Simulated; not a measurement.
# RbLi (SMILES [Li][Rb]): levels of theory compared

We compute a comparison of 6 runs (PBE0/STO-3G, UB3LYP/STO-3G, r2SCAN0/STO-3G, UMP2/STO-3G, CCSDTQ/STO-3G, CCSD/STO-3G) of RbLi. 

Program for the calculation: unnamed code.

1 further run of the same task is left out (set aside as unsound or not needed).

**1. Starting point**

RbLi has 2 atoms, charge 0, and is taken as a singlet. As SMILES, `[Li][Rb]`. The Rb2–Li1 distance was set to 3.938 Å, away from the relaxed value.

Bond lengths: Li1–Rb2 3.938 Å.

**2. A single-point energy at PBE0/STO-3G (run 1)**

The input, job.yaml:

```yaml
basis:
  gaussian:
    orbitals: STO-3G
crystal:
  periodic: [false, false, false]
  atoms:
    - symbol: Li
      position_ang: [0.000000, 0.000000, -0.787630]
    - symbol: Rb
      position_ang: [0.000000, 0.000000, 3.150370]
hamiltonian:
  xc: {name: PBE0}
accuracy: high
```

Started as:

```bash
$ dft run job.yaml --threads 1 --pin off --max-ram 2610MiB --events-out events.jsonl --progress --plain --runs-dir runs
```

The program printed:

```text
Warning: RAYON_NUM_THREADS=1 ignored (pool sized by the plan → 1); use --threads N
Functional definition: PBE0
  name "PBE0"
  parameter a = 0.25
  parameter kappa = 0.804
  parameter beta = 0.06672455060314922
  exchange = (1 - a)*pbe_x(kappa = kappa, mu = beta*pi^2/3) + a*exact_x
  correlation = pbe_c(beta = beta)
361 factors; integrals over basis functions are off by at most 4.5e-9 eV
mean field evaluation 1: about -79353.8826 eV, gradient 8.9e0 eV
mean field evaluation 2: about -79353.5496 eV, gradient 1.1e1 eV
mean field evaluation 4: about -79354.6741 eV, gradient 7.3e-1 eV
mean field evaluation 8: about -79354.7069 eV, gradient 6.9e-3 eV
mean field evaluation 16: about -79354.7069 eV, gradient 1.9e-7 eV
mean field -79354.70687859 eV, -2916.2316892358 hartree, gradient 2.5e-8 eV, S^2 0.000000; 0 other end points of the search recorded, 0 dependent functions left out
reference -79354.70688048 eV, -2916.2316893054 hartree; 20, 20 occupied and 7, 7 virtual orbitals, 361 factors
Total energy: -79354.70688048 eV, -2916.2316893054 hartree
```

It took 2.2 s on 1 thread of Arm Neoverse V2, shared host; peak memory 0.12 GiB.

**3. A single-point energy at UB3LYP/STO-3G (run 2)**

The input, in.yaml:

```yaml
basis:
  gaussian:
    orbitals: STO-3G
crystal:
  periodic: [false, false, false]
  atoms:
    - {symbol: Li, position_ang: [0.000000, 0.000000, -0.787630]}
    - {symbol: Rb, position_ang: [0.000000, 0.000000, 3.150370]}
accuracy: high
hamiltonian:
  xc: {name: B3LYP}
magnetization:
  spin_polarized: true
```

Started as:

```bash
$ dft run in.yaml --threads 1 --pin off --max-ram 2610MiB --events-out events.jsonl --progress --plain --runs-dir runs
```

The program printed:

```text
Warning: RAYON_NUM_THREADS=1 ignored (pool sized by the plan → 1); use --threads N
Functional definition: B3LYP
  name "B3LYP"
  parameter a0 = 0.2
  parameter ax = 0.72
  parameter ac = 0.81
  exchange = (1 - a0 - ax)*slater_x + ax*b88_x + a0*exact_x
  correlation = (1 - ac)*vwn_rpa_c + ac*lyp_c
361 factors; integrals over basis functions are off by at most 4.5e-9 eV
mean field evaluation 1: about -79361.1066 eV, gradient 6.2e0 eV
mean field evaluation 2: about -79359.5021 eV, gradient 1.1e1 eV
mean field evaluation 4: about -79361.9908 eV, gradient 7.6e-1 eV
mean field evaluation 8: about -79362.0255 eV, gradient 2.5e-2 eV
mean field evaluation 16: about -79362.0255 eV, gradient 2.9e-7 eV
mean field -79362.02551067 eV, -2916.5006440042 hartree, gradient 7.6e-9 eV, S^2 0.000000; 2 other end points of the search recorded, 0 dependent functions left out
reference -79362.02553986 eV, -2916.5006450767 hartree; 20, 20 occupied and 7, 7 virtual orbitals, 361 factors
Total energy: -79362.02553986 eV, -2916.5006450767 hartree
```

Wall time 5.4 s (1 thread of Arm Neoverse V2, shared host); peak memory 0.17 GiB.

Run 3 isn't shown in full; the table further down has it.

**4. A single-point energy at UMP2/STO-3G (run 4)**

The input, run.yaml:

```yaml
crystal:
  periodic: [false, false, false]
  atoms:
    - symbol: Li
      position_ang: [0.000000, 0.000000, -0.787630]
    - symbol: Rb
      position_ang: [0.000000, 0.000000, 3.150370]
basis:
  gaussian: {orbitals: STO-3G}
magnetization: {spin_polarized: true}
correlation: {method: mp2, frozen_orbitals: {Li: 0, Rb: 14}}
accuracy: high
```

Started as:

```bash
$ dft run run.yaml --threads 1 --pin off --max-ram 2610MiB --events-out events.jsonl --progress --plain --runs-dir runs
```

The program printed, cut to the lines that bear on the results:

```text
Warning: RAYON_NUM_THREADS=1 ignored (pool sized by the plan → 1); use --threads N
Functional definition: HF
  name "HF"
[...]
361 factors; integrals over basis functions are off by at most 4.5e-9 eV
[...]
mean field -79321.69286405 eV, -2915.0184465794 hartree, gradient 3.0e-8 eV, S^2 0.443155; 8 other end points of the search recorded, 0 dependent functions left out
14 core orbitals not correlated: weight in the atoms' cores, before any rotation towards them, 1.000 or more for the frozen orbitals, at most 0.000 for the correlated occupied ones
reference -79321.69286405 eV, -2915.0184465794 hartree; 6, 6 occupied and 7, 7 virtual orbitals, 361 factors
second order -0.68244866 eV of doubles, -0.00000000 eV of singles
Total energy: -79322.37531271 eV, -2915.0435261050 hartree
```

Wall time 0.52 s (1 thread of Arm Neoverse V2, shared host).

Run 5 isn't shown in full; the table further down has it.

**5. The energy at CCSD/STO-3G (run 6)**

The input, job.yaml:

```yaml
crystal:
  periodic: [false, false, false]
  atoms:
    - {symbol: Li, position_ang: [0.000000, 0.000000, -0.787630]}
    - {symbol: Rb, position_ang: [0.000000, 0.000000, 3.150370]}
basis:
  gaussian:
    orbitals: STO-3G
correlation:
  method: ccsd
  frozen_orbitals: {Li: 0, Rb: 14}
accuracy: high
scf:
  omitted_lower_state_checks: [cluster_reference, increment]
```

Started as:

```bash
$ dft run job.yaml --threads 1 --pin off --max-ram 2610MiB --events-out events.jsonl --progress --plain --runs-dir runs
```

The program printed:

```text
Warning: RAYON_NUM_THREADS=1 ignored (pool sized by the plan → 1); use --threads N
[... 11 lines left out ...]
14 core orbitals not correlated: weight in the atoms' cores, before any rotation towards them, 1.000 or more for the frozen orbitals, at most 0.000 for the correlated occupied ones
[... 22 lines left out ...]
Total energy: -79323.00217738 eV, -2915.0665629567 hartree
Checks for a lower state left out: cluster_reference, increment
```

Wall time 0.24 s (1 thread of Arm Neoverse V2, shared host).

**6. Overview of the runs**

```csv
run,level,frozen core orbitals,energy (Eh),wall time
1,PBE0/STO-3G,–,-2916.231689,2.2 s
2,UB3LYP/STO-3G,–,-2916.500645,5.4 s
3,r2SCAN0/STO-3G,–,-2916.633993,6 s
4,UMP2/STO-3G,14,-2915.043526,0.52 s
5,CCSDTQ/STO-3G,14,-2915.066952,6 s
6,CCSD/STO-3G,14,-2915.066563,0.24 s
```

**7. What came out**

| quantity | value |
| --- | --- |
| run 6: total energy | -2915.06656 Eh |
| run 6: correlation energy (14 core orbitals frozen) | -51.9 mEh |
| run 6: T1 diagnostic | 0.021 |

Totals of different functionals can't be ranked against each other. In runs 5, 6 the log says that unrestricted orbitals would lower the reference, so the values rest on an unstable closed-shell determinant (other closed-shell runs at this shape may share the fault). In runs 1, 2, 3, 4, 5, 6 the basis is minimal, so the values are rough. In runs 1, 2, 3, 4, 5, 6 relativity is left out where basis or elements ask for it. Spin contamination of the reference: run 4 ⟨S²⟩ = 0.44. All runs together took 20 s, the longest 6 s.
